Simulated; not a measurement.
# Ag3IO: a trial structure relaxed

The task: take a trial cell of Ag3IO to zero force and stress.

Program: an electronic-structure code. Level of theory: DFT PBE, scalar-relativistic, plane waves, PAW. These are calculated values, not measurements.

### 1 The system as given

The structure is trigonal, space group R-3c (No. 167). Conventional cell: a = 6.449 Å, b = 6.449 Å, c = 15.796 Å, α = 90.00°, β = 90.00°, γ = 120.00°. Around I (site symmetry 32) lie 9 Ag at 3.00 to 3.23 Å. O (site symmetry -3) is surrounded by 6 Ag at 2.29 Å.

Coordinates:

```cif
data_structure
_symmetry_space_group_name_H-M 'R-3c:H'
_symmetry_Int_Tables_number 167
_cell_length_a 6.4486
_cell_length_b 6.4486
_cell_length_c 15.7958
_cell_angle_alpha 90.000
_cell_angle_beta 90.000
_cell_angle_gamma 120.000
_cell_volume 568.86
loop_
_atom_site_label
_atom_site_type_symbol
_atom_site_symmetry_multiplicity
_atom_site_Wyckoff_symbol
_atom_site_fract_x
_atom_site_fract_y
_atom_site_fract_z
_atom_site_occupancy
Ag1 Ag 18 e 0.86868 0.20201 0.41667 1
I1 I 6 a 0.00000 0.00000 0.25000 1
O1 O 6 b 0.66667 0.33333 0.33333 1
```

Recipe of the guess: antiperovskite family, tilts a-a-a- (R-3c, No. 167). Lengths come from tabulated atomic sizes and are only a guess.

### 2 The guess as it stands, on a coarse mesh

Contents of input.yaml:

```yaml
crystal:
  lattice:
    - [3.22430452, 1.86155308, 5.26526724]
    - [-3.22430452, 1.86155308, 5.26526724]
    - [0.0, -3.72310617, 5.26526724]
  atoms:
    - { symbol: Ag, position: [0.78534427, 0.25, 0.71465573] }
    - { symbol: Ag, position: [0.71465573, 0.78534427, 0.25] }
    - { symbol: Ag, position: [0.25, 0.71465573, 0.78534427] }
    - { symbol: Ag, position: [0.21465573, 0.75, 0.28534427] }
    - { symbol: Ag, position: [0.28534427, 0.21465573, 0.75] }
    - { symbol: Ag, position: [0.75, 0.28534427, 0.21465573] }
    - { symbol: I, position: [0.75, 0.75, 0.75] }
    - { symbol: I, position: [0.25, 0.25, 0.25] }
    - { symbol: O, position: [0.5, 0.5, 0.5] }
    - { symbol: O, position: [0.0, 0.0, 0.0] }
basis:
  ecutwfc: 420
kpoints:
  mp_grid: { grid: [4, 4, 4] }
hamiltonian:
  xc: pbe
scf:
  occupations: { method: gaussian, width: 0.1 }
  lower_state_search: "off"
output:
  forces: true
  stress: true
  eigenvalues: true
```

Command:

```sh
$ dft run input.yaml --threads 1 --pin off --max-ram 2560MiB --backend cpu --events-out ev --progress --plain --runs-dir out
```

The program printed, cut to the lines that bear on the results:

```text
Warning: RAYON_NUM_THREADS=1 ignored (pool sized by the plan → 1); use --threads N
[...]
Pseudopotentials: kind: paw
Pseudopotential: Ag, paw, valence charge 19, recommended cutoff 420 eV (normal), Ag.paw
Pseudopotential: I, paw, valence charge 17, recommended cutoff 420 eV (normal), I.paw
Pseudopotential: O, paw, valence charge 6, recommended cutoff 420 eV (normal), O.paw
Functional definition: PBE
[...]
Crystal: 10 atoms, lattice volume = 189.620 Å³
Basis set: ecut = 420 eV, 3719 PW (Γ), exchange–correlation on 90×90×90 points (8 copies of the dense FFT grid, shifted against one another)
Bands: 96, of which v1, the nominal top of the filled ones, is band 80 counted from 1 (79 counted from 0)
Symmetry: 12 space group operations
[...]
Entropy (-TS):   -0.003201 eV (-0.320 meV/atom)
Fermi energy:    12.722385 eV
[...]
--- Forces (eV/Å), atoms counted from 1 ---
  atom   1  Ag    -0.05331540    -0.09234497    -0.00000000
  atom   2  Ag     0.10663079    -0.00000000     0.00000000
  atom   3  Ag    -0.05331540     0.09234497     0.00000000
  atom   4  Ag     0.05331540     0.09234497     0.00000000
  atom   5  Ag    -0.10663079     0.00000000     0.00000000
  atom   6  Ag     0.05331540    -0.09234497    -0.00000000
  atom   7  I     -0.00000000    -0.00000000    -0.00000000
  atom   8  I      0.00000000     0.00000000     0.00000000
[...]
--- Stress (GPa, compression-positive) ---
        4.860658      -0.000000      -0.000000
       -0.000000       4.860658       0.000000
        0.000000       0.000000       4.334085
  P = ⅓ Tr σ = 4.6851 GPa (46.851 kbar)
--- Band table (eV; the first three rows and the last of 13) ---
[...]
```

It took 22 s on 1 thread of Arm Neoverse N1, shared host; peak memory 0.55 GiB.

The probe gives pressure 4.7 GPa, largest force 0.11 eV/Å, gap on this mesh none (metal). A cheap, loose relaxation comes first.

### 3 Spin check on a coarse mesh

Contents of input.yaml:

```yaml
crystal:
  lattice:
    - [3.22430452, 1.86155308, 5.26526724]
    - [-3.22430452, 1.86155308, 5.26526724]
    - [0.0, -3.72310617, 5.26526724]
  atoms:
    - { symbol: Ag, position: [0.78534427, 0.25, 0.71465573], spin: 1.0 }
    - { symbol: Ag, position: [0.71465573, 0.78534427, 0.25], spin: 1.0 }
    - { symbol: Ag, position: [0.25, 0.71465573, 0.78534427], spin: 1.0 }
    - { symbol: Ag, position: [0.21465573, 0.75, 0.28534427], spin: 1.0 }
    - { symbol: Ag, position: [0.28534427, 0.21465573, 0.75], spin: 1.0 }
    - { symbol: Ag, position: [0.75, 0.28534427, 0.21465573], spin: 1.0 }
    - { symbol: I, position: [0.75, 0.75, 0.75] }
    - { symbol: I, position: [0.25, 0.25, 0.25] }
    - { symbol: O, position: [0.5, 0.5, 0.5] }
    - { symbol: O, position: [0.0, 0.0, 0.0] }
basis:
  ecutwfc: 420
kpoints:
  mp_grid: { grid: [4, 4, 4] }
hamiltonian:
  xc: pbe
scf:
  occupations: { method: gaussian, width: 0.1 }
  lower_state_search: "off"
output:
  forces: true
  stress: true
  eigenvalues: true
  populations: true
magnetization:
  spin_polarized: true
```

Command:

```sh
$ dft run input.yaml --threads 1 --pin off --max-ram 2560MiB --backend cpu --events-out ev --progress --plain --runs-dir out
```

The program printed, cut to the lines that bear on the results:

```text
[...]
SCF converged after 15 iterations
Magnetization: 0.0000 μB (80.0000 up, 80.0000 down)
Absolute magnetization: 0.0000 μB (∫|ρ↑−ρ↓|, with the PAW one-centre terms)
Spin contamination: 0.0000 ħ² per cell (⟨S²⟩ above its minimum at these occupations)
[...]
Free energy (F): -61699.142820 eV
[...]
E sigma→0 (E₀):  -61699.141219 eV
Entropy (-TS):   -0.003201 eV (-0.320 meV/atom)
Fermi energy:    12.722393 eV
[...]
--- Löwdin populations: 10 sites ---
  site symbol       q [e]    m [muB]
     0     Ag     18.4887     0.0000
     1     Ag     18.4887     0.0000
     2     Ag     18.4887     0.0000
     3     Ag     18.4887     0.0000
     4     Ag     18.4887     0.0000
     5     Ag     18.4887     0.0000
     6      I     17.2472    -0.0000
     7      I     17.2472    -0.0000
     8      O      6.9781     0.0000
     9      O      6.9781     0.0000
  spilling = 0.003858 (of n_electrons = 160.000000)
```

Run time: 1.8 min. Hardware: 1 thread of Arm Neoverse N1, shared host; peak memory 0.73 GiB.

Per atom:

| atom | Löwdin electrons |
| --- | --- |
| Ag1 | 18.49 |
| Ag2 | 18.49 |
| Ag3 | 18.49 |
| Ag4 | 18.49 |
| Ag5 | 18.49 |
| Ag6 | 18.49 |
| I7 | 17.25 |
| I8 | 17.25 |
| O9 | 6.98 |
| O10 | 6.98 |

The Löwdin counts miss 0.62 of the 160 electrons, which the atomic orbitals do not span, so they are no charges.

The same cell is solved with trial moments on Ag. The largest site moment that stays is 0.00 μB and the cell's total 0.00 μB. The workflow keeps spin only above 0.25 μB on a site, so the next run goes without spin.

[end of part 1 of 3]
